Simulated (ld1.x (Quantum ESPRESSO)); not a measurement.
# Rhenium: generating and testing a PAW potential

Do these settings give a usable potential? It is generated, then checked for transferability, scattering, ghosts and hardness.

Program: ld1.x (Quantum ESPRESSO) 7.5. Reference atom: PBEsol, scalar-relativistic, spherical and spin-unpolarised. All values are calculated.

### Step 1. The design

The settings as typed:

* element: rhenium (Re, Z = 75)
* type: PAW
* frozen core: [Kr] 4d10 4f14
* valence charge: 15
* reference configuration: 5s2 5p6 5d5 6s2 6p0
* partial waves: 5s (bound): rcut 1.35, rcutus 1.72 bohr; 6s (bound): rcut 1.35, rcutus 1.72 bohr; 5p (bound): rcut 1.90, rcutus 2.40 bohr; 6p (bound, empty): rcut 1.90, rcutus 2.40 bohr; 5d (bound): rcut 1.30, rcutus 1.80 bohr; 5d channel at 3 Ry: rcut 1.30, rcutus 1.80 bohr
* local potential: all-electron potential smoothed inside 2.10 bohr (lloc = -1)
* core correction: Bessel-smoothed model core, default radius (core density twice the valence density)
* augmentation charge: BG, radius 1.10 bohr

An earlier all-electron run gives the scale for the radii.

All-electron outer shells of the reference configuration (PBEsol, scalar-relativistic, ld1.x):

```csv
shell,level (eV),outermost node (bohr),outermost maximum (bohr)
4d,-255.17,0.21,0.44
5s,-85.29,0.52,0.93
5p,-47.03,0.56,1.06
4f,-42.34,–,0.41
6s,-5.98,1.24,2.57
5d,-5.40,0.62,1.43
6p,-1.29,1.48,3.61
```

### Step 2. Generation

Re.in reads:

```
 &input
   title='Re', zed=75., rel=1, dft='PBESOL', iswitch=3,
   config='[Xe] 4f14 5d5 6s2 6p0',
   nld=3, rlderiv=2.60, eminld=-8.0, emaxld=5.0, deld=0.04
 /
 &inputp
   pseudotype=3, lpaw=.true., tm=.true., lloc=-1, rcloc=2.10,
   nlcc=.true., new_core_ps=.true.,
   which_augfun='BG', rmatch_augfun=1.10,
   file_pseudopw='Re.UPF', file_wfcaegen='ae.wfc', file_wfcncgen='nc.wfc', file_beta='beta', file_chi='chi', file_wfcusgen='us.wfc'
 /
6
5S  1  0   2.00   0.00  1.35  1.72  0.0
6S  2  0   2.00   0.00  1.35  1.72  0.0
5P  2  1   6.00   0.00  1.90  2.40  0.0
6P  3  1   0.00   0.00  1.90  2.40  0.0
5D  3  2   5.00   0.00  1.30  1.80  0.0
5D  3  2   0.00   3.00  1.30  1.80  0.0
 &test
   configts(1)='5s2 5p6 5d5 6s2 6p0'
 /
```

Launch:

```
$ ld1.x < Re.in > Re.out
```

What the program wrote to Re.out (without the banner and most projector matrices):

```text
     Program LD1 v.7.5
     --------------------------- All-electron run ----------------------------

     Re
     scalar relativistic calculation

     atomic number is 75.00
     dft =PBESOL   lsd =0 sic =0 latt =0  beta=0.20 tr2=1.0E-14
     Exchange-correlation= PBESOL
                           (   1   4  10   8   0   0   0)
     mesh =1275 r(mesh) = 100.23444 a.u. xmin = -7.00 dx = 0.01250
     1 Ry =  13.60569312 eV, c = 137.03599908

     n l     nl                  e(Ry)          e(Ha)          e(eV)
     1 0     1S 1( 2.00)     -5265.5459     -2632.7729    -71641.4012
     2 0     2S 1( 2.00)      -912.9627      -456.4814    -12421.4910
     2 1     2P 1( 6.00)      -796.7506      -398.3753    -10840.3439
     3 0     3S 1( 2.00)      -211.3515      -105.6757     -2875.5831
     3 1     3P 1( 6.00)      -177.0919       -88.5460     -2409.4580
     4 0     4S 1( 2.00)       -44.0818       -22.0409      -599.7640
     4 1     4P 1( 6.00)       -32.8450       -16.4225      -446.8787
     3 2     3D 1(10.00)      -138.2590       -69.1295     -1881.1096
     5 0     5S 1( 2.00)        -6.2688        -3.1344       -85.2917
     5 1     5P 1( 6.00)        -3.4567        -1.7284       -47.0313
     4 2     4D 1(10.00)       -18.7546        -9.3773      -255.1689
     4 3     4F 1(14.00)        -3.1123        -1.5562       -42.3453
     5 2     5D 1( 5.00)        -0.3968        -0.1984        -5.3984
     6 0     6S 1( 2.00)        -0.4395        -0.2198        -5.9804
     6 1     6P 1( 0.00)        -0.0945        -0.0473        -1.2860

     final scf error:  6.9E-15 reached in  26 iterations

     Etot =  -33374.768986 Ry,  -16687.384493 Ha, -454086.864870 eV

     Ekin =   36886.628512 Ry,   18443.314256 Ha,  501868.147879 eV
     Encl =  -82633.710760 Ry,  -41316.855380 Ha,-1124288.910215 eV
     Eh   =   13023.373564 Ry,    6511.686782 Ha,  177192.024134 eV
     Exc  =    -651.060302 Ry,    -325.530151 Ha,   -8858.126668 eV

     normalization and overlap integrals

     s(1S/1S) =  1.000000  <r> =   0.0180  <r2> =    0.0004  r(max) =   0.0112
     s(2S/2S) =  1.000000  <r> =   0.0762  <r2> =    0.0069  r(max) =   0.0644
     s(2P/2P) =  1.000000  <r> =   0.0684  <r2> =    0.0057  r(max) =   0.0527
     s(3S/3S) =  1.000000  <r> =   0.1975  <r2> =    0.0446  r(max) =   0.1818
     s(3P/3P) =  1.000000  <r> =   0.1979  <r2> =    0.0454  r(max) =   0.1795
     s(4S/4S) =  1.000000  <r> =   0.4406  <r2> =    0.2192  r(max) =   0.4148
     s(4P/4P) =  1.000000  <r> =   0.4687  <r2> =    0.2499  r(max) =   0.4306
     s(3D/3D) =  1.000000  <r> =   0.1793  <r2> =    0.0377  r(max) =   0.1470
     s(5S/5S) =  1.000000  <r> =   1.0353  <r2> =    1.2042  r(max) =   0.9347
     s(5P/5P) =  1.000000  <r> =   1.2079  <r2> =    1.6547  r(max) =   1.0592
     s(4D/4D) =  1.000000  <r> =   0.5001  <r2> =    0.2897  r(max) =   0.4415
     s(4F/4F) =  1.000000  <r> =   0.5806  <r2> =    0.4194  r(max) =   0.4148
     s(5D/5D) =  1.000000  <r> =   1.9310  <r2> =    4.5384  r(max) =   1.4298
     s(6S/6S) =  1.000000  <r> =   3.0571  <r2> =   10.6852  r(max) =   2.5728
     s(6P/6P) =  1.000000  <r> =   4.7027  <r2> =   26.2056  r(max) =   3.6057

     ------------------------ End of All-electron run ------------------------

     --------------------- Generating PAW atomic setup --------------------

      Generating local potential from pseudized AE potential:
      Matching radius rcloc =   2.1000

      Local pseudo, rcloc= 2.080 Estimated cut-off energy=     5.80 Ry

      Computing core charge for nlcc:

       r > 0.82 : true rho core
      Core charge pseudized with two Bessel functions
      Integrated core pseudo-charge :  29.40
      Wfc-us  5S rcutus= 1.703  Estimated cut-off energy=    19.24 Ry
      Wfc-us  6S rcutus= 1.703  Estimated cut-off energy=    38.80 Ry
      Wfc-us  5P rcutus= 2.417  Estimated cut-off energy=    15.28 Ry
      Wfc-us  6P rcutus= 2.417  Estimated cut-off energy=    11.64 Ry
      Wfc-us  5D rcutus= 1.791  Estimated cut-off energy=    35.46 Ry
      Wfc-us  5D rcutus= 1.791  Estimated cut-off energy=    55.81 Ry

     Required augmentation: BG   radius:    1.100000
     Message from routine us2paw:
     WARNING: using Bloechl style augmentation functions is not a good idea, as analytical overlap are not implemented in pwscf: use BESSEL or GAUSS instead.
     Message from routine us2paw:
     WARNING: using Bloechl style augmentation functions is not a good idea, as analytical overlap are not implemented in pwscf: use BESSEL or GAUSS instead.
     Message from routine us2paw:
     WARNING: using Bloechl style augmentation functions is not a good idea, as analytical overlap are not implemented in pwscf: use BESSEL or GAUSS instead.
     Message from routine us2paw:
     WARNING: using Bloechl style augmentation functions is not a good idea, as analytical overlap are not implemented in pwscf: use BESSEL or GAUSS instead.
     [... 1 repeated line left out ...]
     WARNING: using Bloechl style augmentation functions is not a good idea, as analytical overlap are not implemented in pwscf: use BESSEL or GAUSS instead.
     [... 1 repeated line left out ...]
     WARNING: using Bloechl style augmentation functions is not a good idea, as analytical overlap are not implemented in pwscf: use BESSEL or GAUSS instead.
     [... 1 repeated line left out ...]
     WARNING: using Bloechl style augmentation functions is not a good idea, as analytical overlap are not implemented in pwscf: use BESSEL or GAUSS instead.
     [... 1 repeated line left out ...]
     WARNING: using Bloechl style augmentation functions is not a good idea, as analytical overlap are not implemented in pwscf: use BESSEL or GAUSS instead.
     [... 1 repeated line left out ...]
     WARNING: using Bloechl style augmentation functions is not a good idea, as analytical overlap are not implemented in pwscf: use BESSEL or GAUSS instead.
     [... 1 repeated line left out ...]
     WARNING: using Bloechl style augmentation functions is not a good idea, as analytical overlap are not implemented in pwscf: use BESSEL or GAUSS instead.
     [... 1 repeated line left out ...]
     WARNING: using Bloechl style augmentation functions is not a good idea, as analytical overlap are not implemented in pwscf: use BESSEL or GAUSS instead.
     [... 1 repeated line left out ...]
     WARNING: using Bloechl style augmentation functions is not a good idea, as analytical overlap are not implemented in pwscf: use BESSEL or GAUSS instead.
     [... 1 repeated line left out ...]
     WARNING: using Bloechl style augmentation functions is not a good idea, as analytical overlap are not implemented in pwscf: use BESSEL or GAUSS instead.
     [... 1 repeated line left out ...]
     WARNING: using Bloechl style augmentation functions is not a good idea, as analytical overlap are not implemented in pwscf: use BESSEL or GAUSS instead.
     [... 1 repeated line left out ...]
     WARNING: using Bloechl style augmentation functions is not a good idea, as analytical overlap are not implemented in pwscf: use BESSEL or GAUSS instead.
     [... 1 repeated line left out ...]
     WARNING: using Bloechl style augmentation functions is not a good idea, as analytical overlap are not implemented in pwscf: use BESSEL or GAUSS instead.
     [... 1 repeated line left out ...]
     WARNING: using Bloechl style augmentation functions is not a good idea, as analytical overlap are not implemented in pwscf: use BESSEL or GAUSS instead.
     [... 1 repeated line left out ...]
     WARNING: using Bloechl style augmentation functions is not a good idea, as analytical overlap are not implemented in pwscf: use BESSEL or GAUSS instead.
     [... 1 repeated line left out ...]
     WARNING: using Bloechl style augmentation functions is not a good idea, as analytical overlap are not implemented in pwscf: use BESSEL or GAUSS instead.
     [... 1 repeated line left out ...]
     WARNING: using Bloechl style augmentation functions is not a good idea, as analytical overlap are not implemented in pwscf: use BESSEL or GAUSS instead.
     [... 1 repeated line left out ...]
     WARNING: using Bloechl style augmentation functions is not a good idea, as analytical overlap are not implemented in pwscf: use BESSEL or GAUSS instead.
     [... 1 repeated line left out ...]
     WARNING: using Bloechl style augmentation functions is not a good idea, as analytical overlap are not implemented in pwscf: use BESSEL or GAUSS instead.
     [... 1 repeated line left out ...]
     WARNING: using Bloechl style augmentation functions is not a good idea, as analytical overlap are not implemented in pwscf: use BESSEL or GAUSS instead.
     [... 1 repeated line left out ...]
     WARNING: using Bloechl style augmentation functions is not a good idea, as analytical overlap are not implemented in pwscf: use BESSEL or GAUSS instead.
     [... 1 repeated line left out ...]
     WARNING: using Bloechl style augmentation functions is not a good idea, as analytical overlap are not implemented in pwscf: use BESSEL or GAUSS instead.
     Gaussians generated with zeta:    25.000000

     Estimated PAW energy = -785.089020 Ryd

     The PAW screened D coefficients
     2.61381     2.05932     0.00000     0.00000     0.00000     0.00000
     2.05932     0.79797     0.00000     0.00000     0.00000     0.00000
     0.00000     0.00000    -2.51110    -0.34697     0.00000     0.00000
     0.00000     0.00000    -0.34697     0.06177     0.00000     0.00000
     0.00000     0.00000     0.00000     0.00000    -0.53449    -0.50011
     0.00000     0.00000     0.00000     0.00000    -0.50011    -0.64212

     The PAW descreened D coefficients (US)
    -6.03392    -3.89066     0.00000     0.00000     0.00000     0.00000
    -3.89066    -2.60673     0.00000     0.00000     0.00000     0.00000
     0.00000     0.00000     9.74157     2.67639     0.00000     0.00000
     0.00000     0.00000     2.67639     0.38746     0.00000     0.00000
     0.00000     0.00000     0.00000     0.00000    -0.28558    -0.59333
     0.00000     0.00000     0.00000     0.00000    -0.59333    -1.13152

     ------------------- End of pseudopotential generation -------------------

     [... the all-electron block is printed once more ...]


     Computing logarithmic derivative in   2.58903
     Computing logarithmic derivative in   2.58903
     Computing the partial wave expansion
     R is outside the sphere for l=    0 j= 0.00
     R is outside the sphere for l=    0 j= 0.00
     R is outside the sphere for l=    1 j= 0.00
     R is outside the sphere for l=    1 j= 0.00
     R is outside the sphere for l=    2 j= 0.00
     R is outside the sphere for l=    2 j= 0.00

     ---------------------- Testing the pseudopotential ----------------------

     Re
     scalar relativistic calculation

     atomic number is 75.00   valence charge is 15.00
     dft = SLA  PW   PSX  PSC   lsd =0 sic =0 latt =0  beta=0.20 tr2=1.0E-14
     mesh =1275 r(mesh) = 100.23444 xmin = -7.00 dx = 0.01250

     n l     nl             e AE (Ry)        e PS (Ry)    De AE-PS (Ry)
     1 0     5S   1( 2.00)       -6.26883       -6.26882       -0.00001
     2 1     5P   1( 6.00)       -3.45674       -3.45670       -0.00004
     3 2     5D   1( 5.00)       -0.39678       -0.39676       -0.00002
     2 0     6S   1( 2.00)       -0.43955       -0.43955        0.00000
     3 1     6P   1( 0.00)       -0.09452       -0.09451       -0.00001

     eps = 5.3E-15  iter = 11

     Etot =  -33374.768986 Ry,  -16687.384493 Ha, -454086.864870 eV
     Etotps =  -785.089026 Ry,    -392.544513 Ha,  -10681.680367 eV

     Ekin =     290.660072 Ry,     145.330036 Ha,    3954.631739 eV
     Encl =    -551.841051 Ry,    -275.920525 Ha,   -7508.179991 eV
     Ehrt =     127.152332 Ry,      63.576166 Ha,    1729.995608 eV
     Ecxc =    -651.060379 Ry,    -325.530190 Ha,   -8858.127722 eV
     (Ecc =    -113.441856 Ry,     -56.720928 Ha,   -1543.455075 eV)

     ---------------------- End of pseudopotential test ----------------------
```

Wall time 3.1 s (1 thread of Intel Xeon 6975P-C, shared host). This counts the later configuration tests of the new file too.

Partial waves on a coarse radial grid (AE all-electron, PS pseudo):

```csv
r (bohr),6p AE,6p PS
0.120,-0.0708,-0.0007
0.240,0.0225,-0.0027
0.360,0.1193,-0.0056
0.480,0.0621,-0.0085
0.600,-0.0485,-0.0105
0.720,-0.1404,-0.0108
0.840,-0.1906,-0.0080
0.960,-0.2005,-0.0015
1.080,-0.1792,0.0098
1.200,-0.1371,0.0262
1.320,-0.0828,0.0480
1.440,-0.0226,0.0750
1.560,0.0389,0.1067
1.680,0.0989,0.1423
1.800,0.1554,0.1807
1.920,0.2077,0.2205
2.040,0.2551,0.2605
2.160,0.2975,0.2991
2.280,0.3350,0.3352
2.400,0.3678,0.3678
2.520,0.3961,0.3961
2.640,0.4202,0.4202
2.760,0.4404,0.4404
2.880,0.4570,0.4570
3.000,0.4703,0.4703
3.120,0.4807,0.4807
```

(Part 1 of 2 ends here.)
